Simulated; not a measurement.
# SnC2: the cell at several levels of theory, part 2 of 2

The system is SnC2 as one 6-atom ordering (P-3m1) on the diamond lattice, a generated structure that needn't be the ground state.

Plane waves.

## (3) Relaxing with r2SCAN

It starts from the cell of step 2.

File input.yaml:

```yaml
crystal:
  lattice:
    - [3.3573720491, 0.0, 0.0]
    - [-1.6786860246, 2.9075694845, 0.0]
    - [0.0, 0.0, 8.2560943564]
  atoms:
    - { symbol: C, position: [0.6666666667, 0.3333333333, 0.5378745726] }
    - { symbol: C, position: [0.3333333333, 0.6666666667, 0.28544108] }
    - { symbol: Sn, position: [0.0, 0.0, 0.8261304457] }
    - { symbol: C, position: [0.3333333333, 0.6666666667, 0.4621254274] }
    - { symbol: Sn, position: [0.0, 0.0, 0.1738695543] }
    - { symbol: C, position: [0.6666666667, 0.3333333333, 0.71455892] }
kpoints:
  mp_grid: { grid: [12, 12, 4] }
hamiltonian:
  xc: r2scan
scf:
  occupations: { method: fermi_dirac, width: 0.02 }
relax:
  f_tol: 0.005
  cell: {}
```

The run is started by

```sh
dft run input.yaml --threads 4 --pin off --max-ram 6451MiB --backend cpu --events-out ev --progress --plain --runs-dir out
```

Log:

```text
Warning: RAYON_NUM_THREADS=4 ignored (pool sized by the plan → 4); use --threads N
Engine: dft, aarch64-unknown-linux-gnu
Pseudopotentials: kind: paw
Pseudopotential: C, paw, valence charge 4, recommended cutoff 500 eV (meta_gga), C.paw
Pseudopotential: Sn, paw, valence charge 14, recommended cutoff 500 eV (meta_gga), Sn.paw
Functional definition: r2SCAN
  parameter k0 = 0.174
  parameter k1 = 0.065
  parameter a1 = 4.9479
  exchange = r2scan_x(k0 = k0, k1 = k1, a1 = a1)
  correlation = r2scan_c
Crystal: 6 atoms, lattice volume = 80.594 Å³
Basis set: ecut = 500 eV, 2035 PW (Γ), exchange–correlation on 100×100×256 points (64 copies of the dense FFT grid, shifted against one another)
Bands: 28, of which v1, the nominal top of the filled ones, is band 22 counted from 1 (21 counted from 0)
Symmetry: 12 space group operations
Space group: P-3m1 (ITA 164), of the structure as read, at distance tolerance 4.3e-5 Å
k-points: 69 of 576
Non-local potential: C, projectors of the file, l = 0: 2, l = 1: 2, l = 2: 1
Non-local potential: Sn, projectors of the file, l = 0: 2, l = 1: 2, l = 2: 2, l = 3: 2
PAW form: soft (Blöchl's): semilocal exchange-correlation on the pseudo side does not see the compensation charge
PAW frozen core: C, regenerated for the run's functional (the file was generated under x = pbe(κ = 0.804, μ = 0.2195149727645171), c = pbe(β = 0.06672455060314922))
PAW frozen core: Sn, regenerated for the run's functional (the file was generated under x = pbe(κ = 0.804, μ = 0.2195149727645171), c = pbe(β = 0.06672455060314922))
PAW one-centre angular grid: C, 302 points (default); XC on 239 of its mesh's 2573 points in the sphere
PAW one-centre angular grid: Sn, 590 points (default); XC on 249 of its mesh's 2787 points in the sphere
Initial density: superposition of atomic densities (neutral atoms: chi_scale 0, normalization atom), corrected by the library's trained network
Initial wavefunctions: pseudopotential atomic-orbital guess
Functional: x = r2scan, c = r2scan; τ floored in thin density (d = 2e-4 eV/Å³)
SCF iter   1: F=—  HF=-13075.841801 eV  |F-HF|=—  |Δ(HF+E_count)|=         —  Δρ=9.52e-3  dr2=5.63e-2  dr2_τ=3.71e-1  ethr=1.77e-3  ⟨swp⟩=7.1  Hψ=9720  notcnv=0
preconditioner: auto → Kerker (q_TF=auto, 2.467 Å⁻¹)  [metal: Δε(μ)=0.021 eV  Ē_g=17.756 eV  σ=0.020 eV  W_gap=0.25  n_scr=24 (ndim 8)  ℏωp=27.4 eV  f_vac=0.001  D(μ)=1.11/eV (n_scr^D=4)]
SCF iter   2: F=—  HF=-13075.903838 eV  |F-HF|=—  |Δ(HF+E_count)|=   6.20e-2  Δρ=5.35e-3  dr2=2.24e-2  dr2_τ=3.00e-4  ethr=1.28e-4  ⟨swp⟩=2.1  Hψ=3645  notcnv=0  defer=89
SCF iter   3: F=—  HF=-13075.901427 eV  |F-HF|=—  |Δ(HF+E_count)|=   2.41e-3  Δρ=1.48e-3  dr2=3.28e-3  dr2_τ=1.64e-4  ethr=5.10e-5  ⟨swp⟩=2.1  Hψ=2896  notcnv=0  defer=89
SCF iter   4: F=—  HF=-13075.901357 eV  |F-HF|=—  |Δ(HF+E_count)|=   7.01e-5  Δρ=4.81e-4  dr2=1.10e-3  dr2_τ=2.67e-5  ethr=7.45e-6  ⟨swp⟩=2.6  Hψ=3316  notcnv=0  defer=89
SCF iter   5: F=—  HF=-13075.901319 eV  |F-HF|=—  |Δ(HF+E_count)|=   3.80e-5  Δρ=2.40e-4  dr2=2.11e-4  dr2_τ=7.66e-7  ethr=2.49e-6  ⟨swp⟩=1.6  Hψ=2111  notcnv=0  defer=89
SCF iter   6: F=—  HF=-13075.901301 eV  |F-HF|=—  |Δ(HF+E_count)|=   1.81e-5  Δρ=7.33e-5  dr2=1.00e-5  dr2_τ=2.07e-7  ethr=4.79e-7  ⟨swp⟩=2.3  Hψ=2436  notcnv=0  defer=89
SCF iter   7: F=—  HF=-13075.901300 eV  |F-HF|=—  |Δ(HF+E_count)|=   8.18e-7  Δρ=2.89e-5  dr2=1.65e-6  dr2_τ=7.27e-8  ethr=2.28e-8  ⟨swp⟩=2.9  Hψ=3407  notcnv=0  defer=89
SCF iter   8: F=-13075.901300 eV  HF=-13075.901300 eV  |F-HF|=2.41e-8  |Δ(HF+E_count)|=   3.12e-8  Δρ=9.84e-6  dr2=9.79e-8  dr2_τ=6.85e-9  ethr=2.27e-10  ⟨swp⟩=4.0  Hψ=8120  notcnv=0
SCF 1 converged in 8 iterations: F = -13075.901300 eV  dr2 = 9.79e-8
relax step   1: F+E_penalty+E_count = -13075.90130033 eV  Δ(F+E_penalty+E_count) = +0.000e0 eV  max|allowed force component| = 2.564e-1 eV/Å  Δτ_max = 0.0000 Å  P = -2.428 GPa  Ω = 80.594 Å³  (8 SCF iters, dr2 threshold 1.00e-7 eV, accepted)
Crystal: 6 atoms, lattice volume = 78.592 Å³
Basis set: ecut = 500 eV, 1949 PW (Γ), exchange–correlation on 100×100×256 points (64 copies of the dense FFT grid, shifted against one another)
Initial density: handed on by an earlier stage of this run
Initial wavefunctions: those handed on with the density
iter 1 solved again at ethr=5.81e-5 eV; its pass at ethr=3.10e-3 eV (dr2=2.56e-2 eV) is discarded
SCF iter   1: F=—  HF=-13075.877031 eV  |F-HF|=—  |Δ(HF+E_count)|=         —  Δρ=5.14e-3  dr2=2.76e-2  dr2_τ=3.69e-2  ethr=5.81e-5  ⟨swp⟩=2.3  Hψ=11606  notcnv=0
preconditioner: auto → Resta (q_TF=auto, 2.477 Å⁻¹)  ε∞=3.4  [insulator: Δε(μ)=0.059 eV  Ē_g=17.842 eV  σ=0.020 eV  W_gap=0.63  n_scr=24 (ndim 8)  ℏωp=27.8 eV  f_vac=0.000  D(μ)=0.75/eV (n_scr^D=2)  ε∞_Penn≈3.4]
SCF iter   2: F=—  HF=-13075.900592 eV  |F-HF|=—  |Δ(HF+E_count)|=   2.36e-2  Δρ=2.43e-3  dr2=4.85e-3  dr2_τ=2.26e-4  ethr=5.81e-5  ⟨swp⟩=4.0  Hψ=4234  notcnv=0
SCF iter   3: F=—  HF=-13075.900320 eV  |F-HF|=—  |Δ(HF+E_count)|=   2.72e-4  Δρ=1.17e-3  dr2=1.02e-3  dr2_τ=4.49e-5  ethr=1.10e-5  ⟨swp⟩=2.0  Hψ=2702  notcnv=0
SCF iter   4: F=—  HF=-13075.900467 eV  |F-HF|=—  |Δ(HF+E_count)|=   1.47e-4  Δρ=3.37e-4  dr2=1.01e-4  dr2_τ=1.35e-5  ethr=2.31e-6  ⟨swp⟩=2.4  Hψ=3032  notcnv=0
SCF iter   5: F=—  HF=-13075.900488 eV  |F-HF|=—  |Δ(HF+E_count)|=   2.08e-5  Δρ=9.12e-5  dr2=5.58e-6  dr2_τ=2.33e-7  ethr=2.29e-7  ⟨swp⟩=2.0  Hψ=2653  notcnv=0
SCF iter   6: F=-13075.900491 eV  HF=-13075.900491 eV  |F-HF|=1.29e-7  |Δ(HF+E_count)|=   2.89e-6  Δρ=1.82e-5  dr2=3.90e-7  dr2_τ=2.20e-8  ethr=1.36e-9  ⟨swp⟩=3.9  Hψ=8095  notcnv=0
SCF 2 converged in 6 iterations: F = -13075.900491 eV  dr2 = 3.90e-7
relax step   2: F+E_penalty+E_count = -13075.90049088 eV  Δ(F+E_penalty+E_count) = +8.095e-4 eV  max|allowed force component| = 4.242e-1 eV/Å  Δτ_max = 0.0337 Å  P = +0.926 GPa  Ω = 78.592 Å³  energy of the carried Pulay correction = +2.773e-4 eV  (6 SCF iters, dr2 threshold 6.00e-7 eV, rejected (line search))
Crystal: 6 atoms, lattice volume = 79.318 Å³
Basis set: ecut = 500 eV, 1961 PW (Γ), exchange–correlation on 100×100×256 points (64 copies of the dense FFT grid, shifted against one another)
iter 1 solved again at ethr=2.97e-5 eV; its pass at ethr=3.10e-3 eV (dr2=1.31e-2 eV) is discarded
SCF iter   1: F=—  HF=-13075.898153 eV  |F-HF|=—  |Δ(HF+E_count)|=         —  Δρ=3.44e-3  dr2=1.36e-2  dr2_τ=2.19e-2  ethr=2.97e-5  ⟨swp⟩=1.9  Hψ=11246  notcnv=0
automatic band count: iteration 1 solves 26 bands in place of 28: the levels show a gap, and the empty bands left out lie too high to hold charge; the band table lists the bands solved (type scf.n_extra_bands for more)
preconditioner: auto → Resta (q_TF=auto, 2.473 Å⁻¹)  ε∞=3.7  [insulator: Δε(μ)=0.068 eV  Ē_g=16.886 eV  σ=0.020 eV  W_gap=0.69  n_scr=24 (ndim 8)  ℏωp=27.7 eV  f_vac=0.000  D(μ)=0.88/eV (n_scr^D=2)  ε∞_Penn≈3.7]
SCF iter   2: F=—  HF=-13075.918022 eV  |F-HF|=—  |Δ(HF+E_count)|=   1.99e-2  Δρ=1.63e-3  dr2=2.12e-3  dr2_τ=1.05e-4  ethr=2.97e-5  ⟨swp⟩=3.0  Hψ=3757  notcnv=0
SCF iter   3: F=—  HF=-13075.917918 eV  |F-HF|=—  |Δ(HF+E_count)|=   1.03e-4  Δρ=9.45e-4  dr2=4.13e-4  dr2_τ=1.01e-5  ethr=4.82e-6  ⟨swp⟩=2.0  Hψ=2018  notcnv=0
SCF iter   4: F=—  HF=-13075.918028 eV  |F-HF|=—  |Δ(HF+E_count)|=   1.10e-4  Δρ=3.29e-4  dr2=6.29e-5  dr2_τ=3.49e-6  ethr=9.38e-7  ⟨swp⟩=2.4  Hψ=2504  notcnv=0
SCF iter   5: F=—  HF=-13075.918033 eV  |F-HF|=—  |Δ(HF+E_count)|=   5.25e-6  Δρ=6.44e-5  dr2=4.22e-6  dr2_τ=7.10e-8  ethr=1.43e-7  ⟨swp⟩=3.0  Hψ=3434  notcnv=0
SCF iter   6: F=—  HF=-13075.918035 eV  |F-HF|=—  |Δ(HF+E_count)|=   1.71e-6  Δρ=1.89e-5  dr2=3.05e-7  dr2_τ=1.65e-8  ethr=9.58e-9  ⟨swp⟩=3.0  Hψ=3424  notcnv=0
SCF iter   7: F=—  HF=-13075.918035 eV  |F-HF|=—  |Δ(HF+E_count)|=   1.36e-7  Δρ=4.46e-6  dr2=3.24e-8  dr2_τ=2.49e-9  ethr=6.94e-10  ⟨swp⟩=2.0  Hψ=2586  notcnv=0
SCF iter   8: F=—  HF=-13075.918035 eV  |F-HF|=—  |Δ(HF+E_count)|=  6.77e-10  Δρ=9.91e-7  dr2=2.18e-9  dr2_τ=6.68e-11  ethr=7.37e-11  ⟨swp⟩=2.1  Hψ=3042  notcnv=0
SCF iter   9: F=-13075.918035 eV  HF=-13075.918035 eV  |F-HF|=0.00e0  |Δ(HF+E_count)|=  7.64e-11  Δρ=1.78e-7  dr2=2.96e-11  dr2_τ=1.34e-12  ethr=1.00e-12  ⟨swp⟩=4.4  Hψ=8323  notcnv=0
SCF 3 converged in 9 iterations: F = -13075.918035 eV  dr2 = 2.96e-11
relax step   3: F+E_penalty+E_count = -13075.91803523 eV  Δ(F+E_penalty+E_count) = -1.673e-2 eV  max|allowed force component| = 1.376e-1 eV/Å  Δτ_max = 0.0138 Å  P = -0.030 GPa  Ω = 79.318 Å³  energy of the carried Pulay correction = +1.760e-4 eV  (9 SCF iters, accepted)
Crystal: 6 atoms, lattice volume = 79.171 Å³
iter 1 solved again at ethr=1.63e-6 eV; its pass at ethr=3.10e-3 eV (dr2=7.19e-4 eV) is discarded
SCF iter   1: F=—  HF=-13075.918009 eV  |F-HF|=—  |Δ(HF+E_count)|=         —  Δρ=8.50e-4  dr2=6.49e-4  dr2_τ=6.99e-4  ethr=1.63e-6  ⟨swp⟩=2.0  Hψ=9823  notcnv=0
automatic band count: iteration 1 solves 26 bands in place of 28: the levels show a gap, and the empty bands left out lie too high to hold charge; the band table lists the bands solved (type scf.n_extra_bands for more)
preconditioner: auto → Resta (q_TF=auto, 2.474 Å⁻¹)  ε∞=3.7  [insulator: Δε(μ)=0.058 eV  Ē_g=16.894 eV  σ=0.020 eV  W_gap=0.62  n_scr=24 (ndim 8)  ℏωp=27.7 eV  f_vac=0.000  D(μ)=0.66/eV (n_scr^D=2)  ε∞_Penn≈3.7]
SCF iter   2: F=—  HF=-13075.918254 eV  |F-HF|=—  |Δ(HF+E_count)|=   2.44e-4  Δρ=3.85e-4  dr2=9.28e-5  dr2_τ=3.74e-6  ethr=1.47e-6  ⟨swp⟩=2.0  Hψ=2469  notcnv=0
SCF iter   3: F=—  HF=-13075.918239 eV  |F-HF|=—  |Δ(HF+E_count)|=   1.43e-5  Δρ=1.82e-4  dr2=1.54e-5  dr2_τ=6.26e-7  ethr=2.11e-7  ⟨swp⟩=2.3  Hψ=2324  notcnv=0
SCF iter   4: F=—  HF=-13075.918240 eV  |F-HF|=—  |Δ(HF+E_count)|=   7.45e-7  Δρ=3.82e-5  dr2=8.32e-7  dr2_τ=1.56e-7  ethr=3.50e-8  ⟨swp⟩=2.0  Hψ=2542  notcnv=0
SCF iter   5: F=-13075.918240 eV  HF=-13075.918240 eV  |F-HF|=1.16e-8  |Δ(HF+E_count)|=   1.75e-7  Δρ=9.88e-6  dr2=6.81e-8  dr2_τ=2.21e-9  ethr=1.36e-9  ⟨swp⟩=5.0  Hψ=6477  notcnv=0
SCF 4 converged in 5 iterations: F = -13075.918240 eV  dr2 = 6.81e-8
relax step   4: F+E_penalty+E_count = -13075.91824032 eV  Δ(F+E_penalty+E_count) = -2.051e-4 eV  max|allowed force component| = 1.427e-1 eV/Å  Δτ_max = 0.0049 Å  P = +0.148 GPa  Ω = 79.171 Å³  energy of the carried Pulay correction = +1.964e-4 eV  (5 SCF iters, dr2 threshold 6.00e-7 eV, accepted)
Crystal: 6 atoms, lattice volume = 79.173 Å³
iter 1 solved again at ethr=9.84e-8 eV; its pass at ethr=3.10e-3 eV (dr2=4.33e-5 eV) is discarded
SCF iter   1: F=—  HF=-13075.918614 eV  |F-HF|=—  |Δ(HF+E_count)|=         —  Δρ=2.95e-4  dr2=4.04e-5  dr2_τ=1.14e-4  ethr=9.84e-8  ⟨swp⟩=2.0  Hψ=10391  notcnv=0
automatic band count: iteration 1 solves 26 bands in place of 28: the levels show a gap, and the empty bands left out lie too high to hold charge; the band table lists the bands solved (type scf.n_extra_bands for more)
preconditioner: auto → Resta (q_TF=auto, 2.474 Å⁻¹)  ε∞=3.7  [insulator: Δε(μ)=0.063 eV  Ē_g=16.893 eV  σ=0.020 eV  W_gap=0.66  n_scr=24 (ndim 8)  ℏωp=27.7 eV  f_vac=0.000  D(μ)=0.70/eV (n_scr^D=2)  ε∞_Penn≈3.7]
SCF iter   2: F=—  HF=-13075.918664 eV  |F-HF|=—  |Δ(HF+E_count)|=   5.01e-5  Δρ=1.61e-4  dr2=9.24e-6  dr2_τ=2.29e-7  ethr=9.18e-8  ⟨swp⟩=2.5  Hψ=3084  notcnv=0
SCF iter   3: F=—  HF=-13075.918665 eV  |F-HF|=—  |Δ(HF+E_count)|=   1.07e-6  Δρ=3.15e-5  dr2=7.10e-7  dr2_τ=3.38e-8  ethr=2.10e-8  ⟨swp⟩=2.2  Hψ=2352  notcnv=0
SCF iter   4: F=-13075.918665 eV  HF=-13075.918665 eV  |F-HF|=1.60e-7  |Δ(HF+E_count)|=   5.23e-8  Δρ=8.96e-6  dr2=2.14e-7  dr2_τ=7.33e-9  ethr=1.36e-9  ⟨swp⟩=5.0  Hψ=6349  notcnv=0
SCF 5 converged in 4 iterations: F = -13075.918665 eV  dr2 = 2.14e-7
relax step   5: F+E_penalty+E_count = -13075.91866522 eV  Δ(F+E_penalty+E_count) = -4.249e-4 eV  max|allowed force component| = 5.137e-2 eV/Å  Δτ_max = 0.0028 Å  P = +0.114 GPa  Ω = 79.173 Å³  energy of the carried Pulay correction = +1.961e-4 eV  (4 SCF iters, dr2 threshold 6.00e-7 eV, accepted)
Crystal: 6 atoms, lattice volume = 79.194 Å³
iter 1 solved again at ethr=9.02e-8 eV; its pass at ethr=3.10e-3 eV (dr2=3.97e-5 eV) is discarded
SCF iter   1: F=—  HF=-13075.918739 eV  |F-HF|=—  |Δ(HF+E_count)|=         —  Δρ=1.73e-4  dr2=4.30e-5  dr2_τ=1.80e-5  ethr=9.02e-8  ⟨swp⟩=2.0  Hψ=9428  notcnv=0
automatic band count: iteration 1 solves 26 bands in place of 28: the levels show a gap, and the empty bands left out lie too high to hold charge; the band table lists the bands solved (type scf.n_extra_bands for more)
preconditioner: auto → Resta (q_TF=auto, 2.474 Å⁻¹)  ε∞=3.7  [insulator: Δε(μ)=0.064 eV  Ē_g=16.889 eV  σ=0.020 eV  W_gap=0.67  n_scr=24 (ndim 8)  ℏωp=27.7 eV  f_vac=0.000  D(μ)=0.71/eV (n_scr^D=2)  ε∞_Penn≈3.7]
SCF iter   2: F=—  HF=-13075.918737 eV  |F-HF|=—  |Δ(HF+E_count)|=   2.32e-6  Δρ=7.86e-5  dr2=4.06e-6  dr2_τ=2.70e-7  ethr=9.02e-8  ⟨swp⟩=2.0  Hψ=2189  notcnv=0
SCF iter   3: F=—  HF=-13075.918736 eV  |F-HF|=—  |Δ(HF+E_count)|=   6.82e-7  Δρ=3.92e-5  dr2=8.66e-7  dr2_τ=1.76e-8  ethr=9.22e-9  ⟨swp⟩=2.6  Hψ=2791  notcnv=0
SCF iter   4: F=-13075.918736 eV  HF=-13075.918736 eV  |F-HF|=1.38e-8  |Δ(HF+E_count)|=   1.18e-7  Δρ=5.06e-6  dr2=3.35e-8  dr2_τ=1.92e-9  ethr=4.81e-10  ⟨swp⟩=5.3  Hψ=6728  notcnv=0
SCF 6 converged in 4 iterations: F = -13075.918736 eV  dr2 = 3.35e-8
relax step   6: F+E_penalty+E_count = -13075.91873624 eV  Δ(F+E_penalty+E_count) = -7.103e-5 eV  max|allowed force component| = 1.046e-2 eV/Å  Δτ_max = 0.0008 Å  P = +0.015 GPa  Ω = 79.194 Å³  energy of the carried Pulay correction = +1.932e-4 eV  (4 SCF iters, dr2 threshold 2.11e-7 eV, accepted)
Crystal: 6 atoms, lattice volume = 79.198 Å³
iter 1 solved again at ethr=4.43e-9 eV; its pass at ethr=3.10e-3 eV (dr2=1.95e-6 eV) is discarded
SCF iter   1: F=—  HF=-13075.918740 eV  |F-HF|=—  |Δ(HF+E_count)|=         —  Δρ=5.15e-5  dr2=1.96e-6  dr2_τ=2.07e-6  ethr=4.43e-9  ⟨swp⟩=2.0  Hψ=10310  notcnv=0
automatic band count: iteration 1 solves 26 bands in place of 28: the levels show a gap, and the empty bands left out lie too high to hold charge; the band table lists the bands solved (type scf.n_extra_bands for more)
preconditioner: auto → Resta (q_TF=auto, 2.474 Å⁻¹)  ε∞=3.7  [insulator: Δε(μ)=0.065 eV  Ē_g=16.888 eV  σ=0.020 eV  W_gap=0.67  n_scr=24 (ndim 8)  ℏωp=27.7 eV  f_vac=0.000  D(μ)=0.72/eV (n_scr^D=2)  ε∞_Penn≈3.7]
SCF iter   2: F=—  HF=-13075.918740 eV  |F-HF|=—  |Δ(HF+E_count)|=   5.19e-7  Δρ=2.53e-5  dr2=3.01e-7  dr2_τ=8.53e-9  ethr=4.43e-9  ⟨swp⟩=2.0  Hψ=2471  notcnv=0
SCF iter   3: F=—  HF=-13075.918740 eV  |F-HF|=—  |Δ(HF+E_count)|=   6.30e-8  Δρ=7.03e-6  dr2=2.97e-8  dr2_τ=1.75e-9  ethr=6.84e-10  ⟨swp⟩=2.6  Hψ=3340  notcnv=0
SCF iter   4: F=-13075.918740 eV  HF=-13075.918740 eV  |F-HF|=2.10e-9  |Δ(HF+E_count)|=   2.30e-9  Δρ=1.53e-6  dr2=3.35e-9  dr2_τ=1.91e-10  ethr=2.71e-11  ⟨swp⟩=5.2  Hψ=6420  notcnv=0
SCF 7 converged in 4 iterations: F = -13075.918740 eV  dr2 = 3.35e-9
relax step   7: F+E_penalty+E_count = -13075.91874015 eV  Δ(F+E_penalty+E_count) = -3.908e-6 eV  max|allowed force component| = 1.484e-3 eV/Å  Δτ_max = 0.0002 Å  P = +0.000 GPa  Ω = 79.198 Å³  energy of the carried Pulay correction = +1.927e-4 eV  (4 SCF iters, dr2 threshold 1.19e-8 eV, accepted)
Basis set: ecut = 500 eV, 1961 PW (Γ), exchange–correlation on 100×100×240 points (64 copies of the dense FFT grid, shifted against one another)
Initial wavefunctions: pseudopotential atomic-orbital guess (no wavefunctions were taken with the density)
iter 1 solved again at ethr=3.71e-7 eV; its pass at ethr=3.10e-3 eV (dr2=1.63e-4 eV) is discarded
SCF iter   1: F=—  HF=-13075.918542 eV  |F-HF|=—  |Δ(HF+E_count)|=         —  Δρ=1.83e-5  dr2=2.80e-8  dr2_τ=6.48e-8  ethr=3.71e-7  ⟨swp⟩=3.0  Hψ=14517  notcnv=0
eigensolver tolerance schedule: the retry pair's looser diagonalisation over-reported the residual by 5826.09 of it (diagonalisation noise at 2.31 of the residual, at the tolerance the schedule requests for it); recorded, not acted on — ethr = c·dr2/N_el stays at c = 1.0e-1
preconditioner: auto → Resta (q_TF=auto, 2.474 Å⁻¹)  ε∞=3.4  [insulator: Δε(μ)=0.064 eV  Ē_g=17.789 eV  σ=0.020 eV  W_gap=0.67  n_scr=24 (ndim 8)  ℏωp=27.7 eV  f_vac=0.000  D(μ)=0.72/eV (n_scr^D=2)  ε∞_Penn≈3.4]
SCF iter   2: F=—  HF=-13075.918543 eV  |F-HF|=—  |Δ(HF+E_count)|=   1.28e-6  Δρ=9.66e-6  dr2=7.48e-9  dr2_τ=6.00e-9  ethr=6.37e-11  ⟨swp⟩=3.9  Hψ=4747  notcnv=0
SCF iter   3: F=—  HF=-13075.918543 eV  |F-HF|=—  |Δ(HF+E_count)|=   3.84e-8  Δρ=1.80e-6  dr2=1.89e-9  dr2_τ=1.79e-10  ethr=1.70e-11  ⟨swp⟩=2.0  Hψ=2757  notcnv=0
SCF iter   4: F=—  HF=-13075.918543 eV  |F-HF|=—  |Δ(HF+E_count)|=   1.05e-9  Δρ=3.02e-7  dr2=7.46e-11  dr2_τ=1.26e-11  ethr=4.29e-12  ⟨swp⟩=2.6  Hψ=3120  notcnv=0
SCF iter   5: F=-13075.918543 eV  HF=-13075.918543 eV  |F-HF|=1.64e-11  |Δ(HF+E_count)|=  3.64e-12  Δρ=9.88e-8  dr2=7.16e-12  dr2_τ=7.02e-13  ethr=1.00e-12  ⟨swp⟩=5.0  Hψ=6394  notcnv=0
SCF 8 converged in 5 iterations: F = -13075.918543 eV  dr2 = 7.16e-12
relax step   8: F+E_penalty+E_count = -13075.91854322 eV  Δ(F+E_penalty+E_count) = +1.969e-4 eV  max|allowed force component| = 1.561e-3 eV/Å  Δτ_max = 0.0000 Å  P = +0.001 GPa  Ω = 79.198 Å³  stress off target by 8.74e-4 GPa  SCF on the basis re-selected at this cell (its energy is not comparable with the rows above)  (5 SCF iters)
basis re-selected at this cell: Δ(F+E_penalty+E_count) = +1.969e-4 eV, ΔP = +0.001 GPa vs the last step (what re-selecting the basis moved, of the pressure what is left beyond the Pulay correction that the steps carried, after the strain that the cell walked since its last selection, with what the two solves' SCF thresholds leave and, on support functions, any second-order correction that the steps lacked; it is no measure of the basis error at this ecutwfc). The dense FFT grid was sized anew with the basis: this SCF ran on 25×25×60 points, the steps before it on 25×25×64, so part of this shift can come from that change (see relax.cell in the input reference). This SCF's stress stands 8.74e-4 GPa from its target on what of the cell is left free (relax.cell.stress_tol is 5.00e-2 GPa) and its largest allowed force component is 1.56e-3 eV/Å (relax.f_tol is 5.00e-3 eV/Å): within both
SCF converged after 5 iterations
Free energy (F): -13075.918543 eV
Harris-Foulkes:  -13075.918543 eV  (|F-HF|=1.64e-11)
Internal energy: -13075.917449 eV  (E = F + TS)
E sigma→0 (E₀):  -13075.917996 eV
Entropy (-TS):   -0.001094 eV (-0.182 meV/atom)
Fermi energy:    11.920740 eV
--- Per-component energies (eV) ---
  E_band       = -132.995293
  E_kinetic    = 719.898976
  E_local      = -2092.014250  (includes V_loc(G=0)·N_el)
  E_nonlocal   = 42.011900
  E_hartree    = 1198.733871
  E_xc         = -933.302514
  E_vxc        = -462.932416  (∫ρ·V_xc dr)
  E_paw        = -8727.547026  (= ΣΔE_a)
  E_vpaw       = -764.005189  (= ΣTr[D̂ρ^β])
  E_aug_tail   = 0.000013  (compensation charges beyond the density's cutoff)
  E_vtau       = 26.577891  (kinetic-family band-sum trace: ∫τ·v_τ [+ j·A + Jᵃ·Aᵃ] dr)
  E_ewald      = -3285.069964
  E_core_change = 1.371545  (= ΣΔE_core)
  E_smearing   = -0.001094  (= −TS)
  E_closure    = 0.000000  (closes the sum)
  Σ components = -13075.918543   (vs F -13075.918543, Δ=0.00e0)
--- Forces (eV/Å), atoms counted from 1 ---
  atom   1  C     -0.00000000    -0.00000000    -0.00055702
  atom   2  C     -0.00000000    -0.00000000     0.00021556
  atom   3  Sn    -0.00000000    -0.00000000     0.00156095
  atom   4  C      0.00000000     0.00000000     0.00055702
  atom   5  Sn     0.00000000     0.00000000    -0.00156095
  atom   6  C      0.00000000     0.00000000    -0.00021556
  max |Σ_I F_I| component: 8.33e-17 eV/Å
--- Stress (GPa, compression-positive) ---
        0.000874      -0.000000      -0.000000
       -0.000000       0.000874      -0.000000
       -0.000000      -0.000000       0.000855
  P = ⅓ Tr σ = 0.0009 GPa (0.009 kbar)
--- Relaxed structure (7 steps of the walk, 6 accepted, 1 SCFs on fresh bases) ---
  F+E_penalty+E_count = -13075.91854322 eV   max|allowed force component| = 1.561e-3 eV/Å   (the final SCF, on the basis selected at the relaxed cell)
  cell:  # Å, volume = 79.1976 Å³
    - [3.34428735789618, 2.8754971774649132e-11, -8.401065330917387e-19]
    - [-1.6721436789729924, 2.896237809478855, 1.6802130661584769e-18]
    - [-2.0659011587851703e-18, 3.578245770289295e-18, 8.176622945288054]
  atoms:
    - { symbol: C, position: [0.6666666666666666, 0.33333333333333326, 0.5379074113701717] }
    - { symbol: C, position: [0.3333333333333333, 0.6666666666666666, 0.2832352918037071] }
    - { symbol: Sn, position: [-1.8142267715135522e-31, 1.8551481733465085e-20, 0.8259265939468693] }
    - { symbol: C, position: [0.3333333333333333, 0.6666666666666666, 0.46209258862982827] }
    - { symbol: Sn, position: [1.8148662240245313e-31, -1.855148173346523e-20, 0.17407340605313057] }
    - { symbol: C, position: [0.6666666666666666, 0.33333333333333326, 0.7167647081962927] }
```

Run time: 36 s. Hardware: 4 threads of Arm Neoverse V1, shared host; peak memory 0.67 GiB.

Step by step:

```tsv
step	energy change (meV/atom)	largest force (eV/Å)	pressure (GPa)	volume (Å³/atom)
1	0.0	0.2564	-2.43	13.432
2*	0.1	0.4242	0.93	13.099
3	-2.8	0.1376	-0.03	13.220
4	-2.8	0.1427	0.15	13.195
5	-2.9	0.0514	0.11	13.195
6	-2.9	0.0105	0.01	13.199
7	-2.9	0.0015	0.00	13.200
8	-2.9	0.0016	0.00	13.200
```

A star marks a trial step that the optimiser took back.

The table lists every geometry solved, with passes on a fresh basis, whose energies don't compare exactly with the rows above.

|  | before | after | change |
| --- | --- | --- | --- |
| a (Å) | 3.357 | 3.344 | -0.39 % |
| c (Å) | 8.256 | 8.177 | -0.96 % |
| volume (Å³/atom) | 13.432 | 13.200 | -1.73 % |
| shortest distance (Å) | 1.459 | 1.462 | +0.26 % |
| space group | P-3m1 | P-3m1 | same |

## (4) Results

The summary covers parts 1 to 2.

```
 level  a (Å)  c (Å)  volume (Å³/atom)  space group  SCF geometries
   PBE  3.357  8.256            13.432        P-3m1              15
r2SCAN  3.344  8.177            13.200        P-3m1               8
```

What this shows: The first relaxation changed the volume by +19.5 % from the start. The volume runs from r2SCAN (least) to PBE (most), a spread of 1.8 %, or 0.6 % in length if all axes shared it alike.

